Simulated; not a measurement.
# Manganese, beta-Sn type under PBE: structure, energy and stiffness, part 3 of 3

The plan for manganese in the beta-Sn type structure: relax it, solve it on a dense k-mesh, switch on spin-orbit coupling, then scale the cell to 7 volumes from 88 to 112 % of the relaxed one and try a fit of the equation of state. The k-meshes are 14×14×10 for the relaxation; 27×27×13 for the dense run; 16×16×8 for spin-orbit coupling; 18×18×9 for the volumes.

DFT, PBE, plane waves (420 eV) with PAW, scalar-relativistic. Earlier steps stand in the parts before.

## (12) The equation of state

The cell was scaled evenly, with its shape and the fractional positions fixed.

| V (Å³/atom) | E − E₀ (meV/atom) | P from the stress (GPa) | P from the fit (GPa) |
| --- | --- | --- | --- |
| 9.433 | 165.7 | 47.25 | 46.87 |
| 9.862 | 67.2 | 28.01 | 27.54 |
| 10.291 | 14.9 | 12.52 | 12.03 |
| 10.720 | 0.0 | 0.03 | -0.45 |
| 11.149 | 15.2 | -10.02 | -10.50 |
| 11.577 | 54.5 | -18.10 | -18.62 |
| 12.006 | 113.4 | -24.58 | -25.16 |

A third-order Birch-Murnaghan fit gives V₀ = 10.703 Å³/atom, B₀ = 281 GPa and B₀′ = 4.4; it misses no point by more than 0.04 meV/atom.

The fit is made to E(σ → 0), while the stress belongs to the free energy F; that is one source of the offset between the two pressures.

## (13) Results

This closing draws on all 3 parts.

```
                                 quantity                                   value
           space group (spins left aside)                      P6_3/mmc (No. 194)
                        conventional cell  a = 2.484 Å, c = 4.013 Å (c/a = 1.616)
                                   volume                          10.720 Å³/atom
                        shortest distance                                 2.466 Å
                          gap on the mesh            none (levels filled in part)
relative to alpha-Mn (A12), ferrimagnetic                            +74 meV/atom
            highest ELF outside the cores      0.46, 1.47 Å from the nearest atom
                              V₀, B₀, B₀′            10.703 Å³/atom, 281 GPa, 4.4
```

From the guessed start the volume shrank by 13.1 % in 33 steps. What began as beta-Sn type has relaxed into hcp. What follows belongs to that structure, not to the type named at the start. The mesh has less symmetry than the lattice, which may have let the distortion in. Against the reference form of manganese (alpha-Mn (A12), ferrimagnetic, computed apart with the same settings) it stands 74 meV/atom higher; part of this is magnetic energy, as this run has no moments. No gap shows: it is a metal or semimetal at this level. The total energy of the spin-orbit run lies -0.16 eV/atom from the scalar one, but the two kinds of run don't share a zero of energy: only differences within one kind count. The fitted modulus is 281 GPa, among the stiffest elements; letting shape and positions relax at each volume could only lower it.

Cost: 10 timed runs behind this (inputs of 2 atoms) took 20 s to 12 min of wall time each (median 28 s), on one thread of Intel Xeon Platinum 8259CL (Skylake/Cascade Lake). For example: PBE equation of state (7 runs), 20 to 29 s each; PBE relaxation, 12 min. Launch command: `dft run input.yaml --threads 1 --pin off --max-ram 3584MiB --backend cpu --events-out ev --progress --plain --runs-dir out`. Each time covers all that its run computed. The hosts were shared, so the times are rough. The program was a development build.
